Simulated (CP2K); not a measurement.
# C2H3BO (SMILES BC=C=O): AM1

Aim: the vertical singlet–triplet gap of C2H3BO at AM1, from 2 runs. 

The calculation is run with CP2K 2026.2.

4 further runs of the same task are left out: 1 that didn't finish, 3 set aside as unsound or not needed.

### 1 Starting point

C2H3BO has 7 atoms, charge 0, and is taken as a singlet. SMILES: `BC=C=O`. The coordinates come from a GFN2-xTB relaxation.

Bond lengths: B1–C2 1.518 Å, C2–C3 1.303 Å, C3–O4 1.156 Å, B1–H5 1.168 Å, B1–H6 1.169 Å, C2–H7 1.076 Å. Angles: B1–C2–C3 119.2°, C2–C3–O4 175.8°, B1–C2–H7 122.0°, C3–C2–H7 118.9°, C2–B1–H5 118.6°, C2–B1–H6 120.3°, H5–B1–H6 121.0°.

### 2 A single-point energy at AM1

The input, molecule.pdb:

```
HETATM    1 B    MOL A   1      -0.674   0.836  -0.191  1.00  0.00           B
HETATM    2 C    MOL A   1       0.492  -0.130  -0.301  1.00  0.00           C
HETATM    3 C    MOL A   1       0.574  -1.124   0.537  1.00  0.00           C
HETATM    4 O    MOL A   1       0.575  -1.978   1.316  1.00  0.00           O
HETATM    5 H    MOL A   1      -0.740   1.722  -0.949  1.00  0.00           H
HETATM    6 H    MOL A   1      -1.484   0.692   0.640  1.00  0.00           H
HETATM    7 H    MOL A   1       1.256  -0.018  -1.051  1.00  0.00           H
END
```

The input, mol.inp:

```
&GLOBAL
    PROJECT mol
    RUN_TYPE ENERGY
    PRINT_LEVEL MEDIUM
&END GLOBAL

&FORCE_EVAL
    METHOD QS
    &DFT
        &QS
            METHOD AM1
            EPS_DEFAULT 1.0E-10
            &SE
                &COULOMB
                    CUTOFF [angstrom] 50
                    RC_RANGE [angstrom] 0
                &END COULOMB
                &EXCHANGE
                    CUTOFF [angstrom] 50
                    RC_RANGE [angstrom] 0
                &END EXCHANGE
            &END SE
        &END QS
        &POISSON
            PERIODIC NONE
            POISSON_SOLVER ANALYTIC
        &END POISSON
        &SCF
            SCF_GUESS ATOMIC
            EPS_SCF 1.0E-06
            MAX_SCF 80
            ADDED_MOS 8
            &DIAGONALIZATION
                ALGORITHM STANDARD
            &END DIAGONALIZATION
            &MIXING
                METHOD DIRECT_P_MIXING
                ALPHA 0.4
            &END MIXING
        &END SCF
        &PRINT
            &MOMENTS
                PERIODIC F
                REFERENCE COM
                MAX_MOMENT 1
            &END MOMENTS
            &MO ON
                ENERGIES T
                OCCUPATION_NUMBERS T
                NDIGITS 6
                &EACH
                    QS_SCF 0
                &END EACH
                ADD_LAST NUMERIC
            &END MO
            &HIRSHFELD OFF
            &END HIRSHFELD
        &END PRINT
    &END DFT
    &SUBSYS
        &CELL
            ABC 14.7 15.7 14.4
            PERIODIC NONE
        &END CELL
        &TOPOLOGY
            COORD_FILE_NAME molecule.pdb
            COORD_FILE_FORMAT PDB
            CONN_FILE_FORMAT OFF
            &CENTER_COORDINATES
            &END CENTER_COORDINATES
        &END TOPOLOGY
    &END SUBSYS
&END FORCE_EVAL
```

Run with:

```
$ OMP_NUM_THREADS=1 cp2k.psmp -i mol.inp -o mol.out
```

Output, cut to the lines that bear on the results:

```text
CP2K| version string:                                       CP2K version 2026.2
[...]
 GLOBAL| Method name                                                        CP2K
[...]
 GLOBAL| Run type                                                         ENERGY
[...]
                             - Atoms:                                          7
[...]
                             - Spherical basis functions:                     19
[...]
 Number of electrons:                                                         20
[...]
     1 P_Mix/Diag. 0.40E+00    0.0     0.63744018       -19.3897495838 -1.94E+01
[...]
    16 DIIS/Diag.  0.27E-06    0.0     0.00000069       -25.1859765480 -7.97E-12
  *** SCF run converged in    16 steps ***
  Core-core repulsion energy [eV]:                           1035.08757926765134
  Core Hamiltonian energy [eV]:                             -1077.48632473325529
  Two-electron integral energy [eV]:                        -1285.89306036928610
  Electronic energy [eV]:                                   -1720.43285491789834
  Total energy [eV]:                                         -685.34527565024712
  Atomic reference energy [eV]:                               685.70393647171659
  Heat of formation [kcal/mol]:                                 8.27091568422822
[...]
 SE_DIPOLE| Moment [Debye]         -0.57571956       0.12064482       0.38135270
 SE_DIPOLE| Derivative [a.u.]       0.00000000       0.00000000       0.00000000
 ENERGY| Total FORCE_EVAL ( QS ) energy [hartree]            -25.185976548014494
[...]
```

Wall time 0.4 s (1 thread of Arm Neoverse N1, shared host); peak memory 0.14 GiB.

### 3 The triplet, same level

molecule.pdb is that of step 2.

The input, job.inp:

```
&GLOBAL
 PROJECT_NAME job
 RUN_TYPE ENERGY
 PRINT_LEVEL MEDIUM
&END
&FORCE_EVAL
 METHOD Quickstep
 &DFT
  MULTIPLICITY 3
  SPIN_POLARIZED T
  &QS
   METHOD AM1
   EPS_DEFAULT 1.0E-10
   &SE
    &COULOMB
     CUTOFF [angstrom] 50
     RC_RANGE [angstrom] 0
    &END
    &EXCHANGE
     CUTOFF [angstrom] 50
     RC_RANGE [angstrom] 0
    &END
   &END
  &END
  &POISSON
   PERIODIC NONE
   POISSON_SOLVER ANALYTIC
  &END
  &SCF
   SCF_GUESS ATOMIC
   EPS_SCF 1.0E-06
   MAX_SCF 80
   ADDED_MOS 8
   &DIAGONALIZATION
    ALGORITHM STANDARD
   &END
   &MIXING
    METHOD DIRECT_P_MIXING
    ALPHA 0.4
   &END
  &END
  &PRINT
   &MOMENTS
    PERIODIC F
    REFERENCE COM
    MAX_MOMENT 1
   &END
   &MO ON
    ENERGIES T
    OCCUPATION_NUMBERS T
    NDIGITS 6
    &EACH
     QS_SCF 0
    &END
    ADD_LAST NUMERIC
   &END
   &HIRSHFELD OFF
   &END
  &END
 &END
 &SUBSYS
  &CELL
   ABC 14.7 15.7 14.4
   PERIODIC NONE
  &END
  &TOPOLOGY
   COORD_FILE_NAME molecule.pdb
   COORD_FILE_FORMAT PDB
   CONN_FILE_FORMAT OFF
   &CENTER_COORDINATES
   &END
  &END
 &END
&END
```

Run with:

```
$ OMP_NUM_THREADS=1 cp2k.psmp job.inp > job.out
```

Output, cut to the lines that bear on the results:

```text
CP2K| version string:                                       CP2K version 2026.2
[...]
 GLOBAL| Method name                                                        CP2K
[...]
 GLOBAL| Run type                                                         ENERGY
[...]
                             - Atoms:                                          7
[...]
                             - Spherical basis functions:                     19
[...]
 Number of electrons:                                                         11
[...]
     1 P_Mix/Diag. 0.40E+00    0.0     0.36699859       -19.3897495838 -1.94E+01
[...]
    22 DIIS/Diag.  0.21E-06    0.0     0.00000061       -25.1074755455 -1.97E-11
  *** SCF run converged in    22 steps ***
  Core-core repulsion energy [eV]:                           1035.08757926765134
  Core Hamiltonian energy [eV]:                             -1069.86112362080621
  Two-electron integral energy [eV]:                        -1296.87122076674359
  Electronic energy [eV]:                                   -1718.29673400417778
  Total energy [eV]:                                         -683.20915473652656
  Atomic reference energy [eV]:                               685.70393647171659
  Heat of formation [kcal/mol]:                                57.53103809267129
[...]
 SE_DIPOLE| Moment [Debye]          0.02101316      -1.52192668       1.37415510
 SE_DIPOLE| Derivative [a.u.]       0.00000000       0.00000000       0.00000000
 ENERGY| Total FORCE_EVAL ( QS ) energy [hartree]            -25.107475545456850
[...]
```

Run time: 0.44 s. Hardware: 1 thread of Arm Neoverse N1, shared host; peak memory 0.14 GiB.

### 4 Results

Level: AM1.

```
                                        quantity          value
                           singlet: total energy   -25.18598 Eh
                          singlet: dipole moment         0.70 D
                            singlet: HOMO energy       -9.95 eV
                            singlet: LUMO energy        0.23 eV
                          singlet: HOMO–LUMO gap       10.17 eV
                      singlet: heat of formation   8.3 kcal/mol
                           triplet: total energy   -25.10748 Eh
                          triplet: dipole moment         2.05 D
     triplet: HOMO energy (highest over α and β)       -7.76 eV
      triplet: LUMO energy (lowest over α and β)       -2.09 eV
                      triplet: heat of formation  57.5 kcal/mol
vertical energy of the triplet above the singlet       2.136 eV
```

In words: At this shape the triplet lies 2.14 eV (49 kcal/mol) above the singlet.
